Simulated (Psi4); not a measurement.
# SCAN/def2-TZVP (density fitting, core potential, sweep point 7) run of CH5FOSn (SMILES C[O][SnH2][F])

What is the vertical singlet–triplet gap of CH5FOSn at SCAN/def2-TZVP (density fitting, core potential, sweep point 7)? 

The calculation is run with Psi4 1.11.

4 further runs of the same task are left out: 4 set aside as unsound or not needed. Runs told in other sessions of the task aren't counted.

**1. The structure to begin with**

CH5FOSn: 9 atoms, total charge 0, spin state singlet. As SMILES, `C[O][SnH2][F]`. The coordinates come from a PBE0-D4/def2-TZVP relaxation. This is one conformer, not always the lowest.

Bond lengths: C1–O2 1.409 Å, O2–Sn3 1.945 Å, Sn3–F4 1.923 Å, C1–H5 1.093 Å, C1–H6 1.099 Å, C1–H7 1.096 Å, Sn3–H8 1.701 Å, Sn3–H9 1.692 Å. Some angles: C1–O2–Sn3 120.6°, O2–Sn3–F4 105.1°, O2–C1–H5 108.0°, O2–C1–H6 112.6°, O2–C1–H7 111.9°, O2–Sn3–H8 110.5°, O2–Sn3–H9 106.7°, F4–Sn3–H8 104.5°, F4–Sn3–H9 107.3°, H5–C1–H6 107.7°.

**2. A single-point energy at SCAN/def2-TZVP (density fitting, core potential, sweep point 7)**

Input file job.py:

```python
import psi4

psi4.set_memory(1600000000)
psi4.set_num_threads(1)
psi4.core.set_output_file('run.log', False)

m = psi4.geometry("""
0 1
C      0.518500     1.372900     0.070100
O      0.868000     0.081800    -0.373800
Sn    -0.399500    -1.388400    -0.243800
F     -0.697400    -1.629400     1.640500
H      1.313300     2.060500    -0.231100
H     -0.420600     1.731700    -0.373400
H      0.422100     1.418200     1.160900
H     -1.916000    -0.924300    -0.859900
H      0.399900    -2.769100    -0.806400
symmetry c1
""")

psi4.set_options({
    'reference': 'rks',
    'puream': True,
    'scf_type': 'df',
    'dft_radial_points': 99,
    'dft_spherical_points': 590,
    'd_convergence': 1e-10,
    'e_convergence': 1e-10,
})

E, wfn = psi4.energy("scan/def2-TZVP", return_wfn=True)
print(f'total energy {E:.8f} hartree = {E * 27.211386:.5f} eV')
for k, v in sorted(psi4.core.scalar_variables().items()):
    print(f'{k:45s} {v:18.10f}')
```

Started as:

```
$ python job.py
```

run.log:

```text
[...]
    !!!  WARNING: ECP capability is in beta. Please check occupations closely.  !!!
[...]
  Running in c1 symmetry.
[...]
  Nuclear repulsion =  216.838885092592193
[...]
  Multiplicity = 1
[...]
  Nalpha       = 25
  Nbeta        = 25
[...]
    Number of basis functions: 173
[...]
 WARNING: Atomic UHF is not converging! Try casting from a smaller basis or call Rob at CCMST.
   -------------------------
[...]
   @DF-RKS iter   1:  -430.09185405014836   -1.26159e+00   6.32951e-03 ADIIS/DIIS
[...]
   @DF-RKS iter  16:  -430.58039550860411   -1.70530e-13   3.09865e-11 DIIS
[...]
    Orbital Energies [Eh]
    ---------------------
    Doubly Occupied:
       1A    -24.432205     2A    -18.942988     3A    -10.078443
       4A     -5.078641     5A     -3.413746     6A     -3.412145
       7A     -3.410934     8A     -1.098231     9A     -1.016767
      10A     -0.993955    11A     -0.990112    12A     -0.989262
      13A     -0.979156    14A     -0.933326    15A     -0.637642
      16A     -0.505588    17A     -0.417010    18A     -0.413233
      19A     -0.404625    20A     -0.362252    21A     -0.356458
      22A     -0.335794    23A     -0.313220    24A     -0.269535
      25A     -0.249329
[...]
  @DF-RKS Final Energy:  -430.58039550860411
   => Energetics <=
    Nuclear Repulsion Energy =            216.8388850925921929
    One-Electron Energy =               -1106.3683601943967005
    Two-Electron Energy =                 503.4314067653488109
    DFT Exchange-Correlation Energy =     -44.4823271721483593
    Empirical Dispersion Energy =           0.0000000000000000
    VV10 Nonlocal Energy =                  0.0000000000000000
    Total Energy =                       -430.5803955086041128
[...]
 Multipole Moments:
 ------------------------------------------------------------------------------------
     Multipole            Electronic (a.u.)      Nuclear  (a.u.)        Total (a.u.)
 ------------------------------------------------------------------------------------
 L = 1.  Multiply by 2.5417464519 to convert [e a0] to [Debye]
 Dipole X            :        -13.1332256           12.8185222           -0.3147034
 Dipole Y            :        -32.0203543           32.1197416            0.0993874
 Dipole Z            :        -14.0268952           13.1864052           -0.8404901
 Magnitude           :                                                    0.9029616
[...]
```

The script printed:

```text
total energy -430.58039551 hartree = -11716.68935 eV
CURRENT ENERGY                                   -430.5803955086
CURRENT REFERENCE ENERGY                         -430.5803955086
DD SOLVATION ENERGY                                 0.0000000000
DFT FUNCTIONAL TOTAL ENERGY                      -430.5803955086
DFT TOTAL ENERGY                                 -430.5803955086
DFT VV10 ENERGY                                     0.0000000000
DFT XC ENERGY                                     -44.4823271721
GRID ELECTRONS ALPHA                               25.0000009957
GRID ELECTRONS BETA                                25.0000009957
GRID ELECTRONS TOTAL                               50.0000019913
NUCLEAR REPULSION ENERGY                          216.8388850926
ONE-ELECTRON ENERGY                             -1106.3683601944
PCM POLARIZATION ENERGY                             0.0000000000
PE ENERGY                                           0.0000000000
SCF ITERATION ENERGY                             -430.5803955086
SCF ITERATIONS                                     16.0000000000
SCF TOTAL ENERGY                                 -430.5803955086
TWO-ELECTRON ENERGY                               503.4314067653
XC GRID RADIAL POINTS                              99.0000000000
XC GRID SPHERICAL POINTS                          590.0000000000
XC GRID TOTAL POINTS                           500653.0000000000
```

Wall time 71 s (1 thread of Intel Xeon 6975P-C (Granite Rapids), shared host); peak memory 1.2 GiB.

**3. The triplet**

Input file calc.py:

```python
import psi4

psi4.set_memory('1600 MB')
psi4.set_num_threads(1)
psi4.set_output_file('psi4.out', False)

molecule = psi4.geometry("""
0 3
C      0.518500     1.372900     0.070100
O      0.868000     0.081800    -0.373800
Sn    -0.399500    -1.388400    -0.243800
F     -0.697400    -1.629400     1.640500
H      1.313300     2.060500    -0.231100
H     -0.420600     1.731700    -0.373400
H      0.422100     1.418200     1.160900
H     -1.916000    -0.924300    -0.859900
H      0.399900    -2.769100    -0.806400
symmetry c1
""")

psi4.set_options({
    'reference': 'uks',
    'puream': True,
    'scf_type': 'df',
    'dft_radial_points': 99,
    'dft_spherical_points': 590,
    'd_convergence': 1e-10,
    'e_convergence': 1e-10,
    'maxiter': 100,
})

e_tot = psi4.energy('scan/def2-TZVP', molecule=molecule)
print(f'total energy {e_tot:.8f} hartree = {e_tot * 27.211386:.5f} eV')
```

Started as:

```
$ python calc.py
```

psi4.out:

```text
[...]
    !!!  WARNING: ECP capability is in beta. Please check occupations closely.  !!!
[...]
  Running in c1 symmetry.
[...]
  Nuclear repulsion =  216.838885092592193
[...]
  Multiplicity = 3
[...]
  Nalpha       = 26
  Nbeta        = 24
[...]
    Number of basis functions: 173
[...]
 WARNING: Atomic UHF is not converging! Try casting from a smaller basis or call Rob at CCMST.
   -------------------------
[...]
   @DF-UKS iter   1:  -429.89396180139551   -1.06370e+00   6.19993e-03 DIIS/ADIIS
[...]
   @DF-UKS iter  29:  -430.37855220269148    9.66338e-13   7.37917e-11 DIIS
[...]
   @S^2 Observed:                2.010937544E+00
[...]
    Orbital Energies [Eh]
    ---------------------
    Alpha Occupied:
       1A    -24.415435     2A    -19.061822     3A    -10.128133
       4A     -5.049070     5A     -3.385457     6A     -3.381958
       7A     -3.379477     8A     -1.082588     9A     -1.076069
      10A     -0.966189    11A     -0.964241    12A     -0.961048
      13A     -0.959809    14A     -0.946366    15A     -0.698259
      16A     -0.536467    17A     -0.498310    18A     -0.470621
      19A     -0.441777    20A     -0.374943    21A     -0.349709
      22A     -0.345782    23A     -0.342712    24A     -0.319633
      25A     -0.301926    26A     -0.072754
    Alpha Virtual:
[...]
  @DF-UKS Final Energy:  -430.37855220269148
   => Energetics <=
    Nuclear Repulsion Energy =            216.8388850925921929
    One-Electron Energy =               -1105.7883884781488177
    Two-Electron Energy =                 503.0063699985778953
    DFT Exchange-Correlation Energy =     -44.4354188157127084
    Empirical Dispersion Energy =           0.0000000000000000
    VV10 Nonlocal Energy =                  0.0000000000000000
    Total Energy =                       -430.3785522026914805
  UHF NO Occupations:
  HONO-2 :   24  A 1.9973106
  HONO-1 :   25  A 1.0000000
[...]
 Multipole Moments:
 ------------------------------------------------------------------------------------
     Multipole            Electronic (a.u.)      Nuclear  (a.u.)        Total (a.u.)
 ------------------------------------------------------------------------------------
 L = 1.  Multiply by 2.5417464519 to convert [e a0] to [Debye]
 Dipole X            :        -12.4600157           12.8185222            0.3585065
 Dipole Y            :        -30.5767168           32.1197416            1.5430249
 Dipole Z            :        -13.7816414           13.1864052           -0.5952362
 Magnitude           :                                                    1.6922644
[...]
```

The script printed:

```text
total energy -430.37855220 hartree = -11711.19691 eV
```

Wall time 3.5 min (1 thread of Intel Xeon 6975P-C (Granite Rapids), shared host); peak memory 1.2 GiB.

**4. What came out**

Level: SCAN/def2-TZVP (density fitting, core potential, sweep point 7).

| quantity | value |
| --- | --- |
| singlet: total energy | -430.58040 Eh |
| singlet: dipole moment | 2.30 D |
| singlet: HOMO energy | -6.78 eV |
| singlet: LUMO energy | -1.24 eV |
| singlet: HOMO–LUMO gap | 5.54 eV |
| triplet: total energy | -430.37855 Eh |
| triplet: dipole moment | 4.30 D |
| triplet: HOMO energy (highest over α and β) | -1.98 eV |
| triplet: ⟨S²⟩ | 2.011 |
| vertical energy of the triplet above the singlet | 5.492 eV |

**Reading.** At this shape the triplet lies 5.49 eV (530 kJ/mol) above the singlet.
